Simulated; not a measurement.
# C4H10GaN: the cost of one run

Method: the settings change from run to run; program: unnamed code, Gaussian basis.

## 1. The geometry

An earlier PBE0-D4 in a triple-zeta def2 set relaxation fixed the geometry.

SMILES `CC#[N+][GaH-]([CH3])[CH3]`, 16 atoms, charge 0, spin multiplicity 1.

Atoms are counted from 1 here; the program's logs count them from 0.

Bond lengths: C1–C2 1.444 Å, C1–H7 1.091 Å, C1–H8 1.091 Å, C1–H9 1.091 Å, C2–N3 1.144 Å, N3–Ga4 2.184 Å, Ga4–C5 1.988 Å, Ga4–C6 1.988 Å, Ga4–H10 1.586 Å, C5–H11 1.093 Å, C5–H12 1.094 Å, C5–H13 1.093 Å, C6–H14 1.093 Å, C6–H15 1.094 Å, C6–H16 1.093 Å. Angles: C2–C1–H7 109.8°, C2–C1–H8 109.8°, C2–C1–H9 109.7°, H7–C1–H8 109.2°, H7–C1–H9 109.2°, H8–C1–H9 109.2°, C1–C2–N3 179.9°, C2–N3–Ga4 179.5°, N3–Ga4–C5 98.0°, N3–Ga4–C6 98.0°, N3–Ga4–H10 96.4°, C5–Ga4–C6 118.6°, C5–Ga4–H10 118.2°, C6–Ga4–H10 118.2°, Ga4–C5–H11 111.6°, Ga4–C5–H12 110.0°, Ga4–C5–H13 111.9°, H11–C5–H12 107.4° and more.

## 2. PBE0/def2-mTZVP

Options: D3(BJ) dispersion, high accuracy.

Input file in.yaml:

```yaml
crystal:
  periodic: [false, false, false]
  atoms:
    - {symbol: C, position_ang: [0.926599, -1.433142, 2.910523]}
    - {symbol: C, position_ang: [0.657379, -0.671627, 1.713368]}
    - {symbol: N, position_ang: [0.445625, -0.066270, 0.765733]}
    - {symbol: Ga, position_ang: [0.031517, 1.074478, -1.050548]}
    - {symbol: C, position_ang: [0.597490, -0.297127, -2.374065]}
    - {symbol: C, position_ang: [-1.912998, 1.368170, -0.757485]}
    - {symbol: H, position_ang: [-0.000572, -1.592744, 3.462823]}
    - {symbol: H, position_ang: [1.356043, -2.400001, 2.644220]}
    - {symbol: H, position_ang: [1.631026, -0.889952, 3.542169]}
    - {symbol: H, position_ang: [1.025512, 2.271114, -0.739551]}
    - {symbol: H, position_ang: [-0.017893, -1.198178, -2.307884]}
    - {symbol: H, position_ang: [0.492244, 0.097181, -3.389134]}
    - {symbol: H, position_ang: [1.643982, -0.582480, -2.242619]}
    - {symbol: H, position_ang: [-2.463494, 0.424073, -0.733264]}
    - {symbol: H, position_ang: [-2.327378, 1.967719, -1.573444]}
    - {symbol: H, position_ang: [-2.107884, 1.906287, 0.173259]}
basis:
  gaussian: {orbitals: def2-mTZVP}
hamiltonian: {xc: {name: PBE0}, dispersion: d3bj}
accuracy: high
output: {forces: true}
```

The run is started by

```bash
> dft run in.yaml --threads 4 --pin off --events-out ev --progress --plain --max-ram 11315MiB
```

Q: Estimate wall time and peak memory on 4 threads of Arm Neoverse V1, shared host.

About 13 s, with a peak of 0.89 GiB.
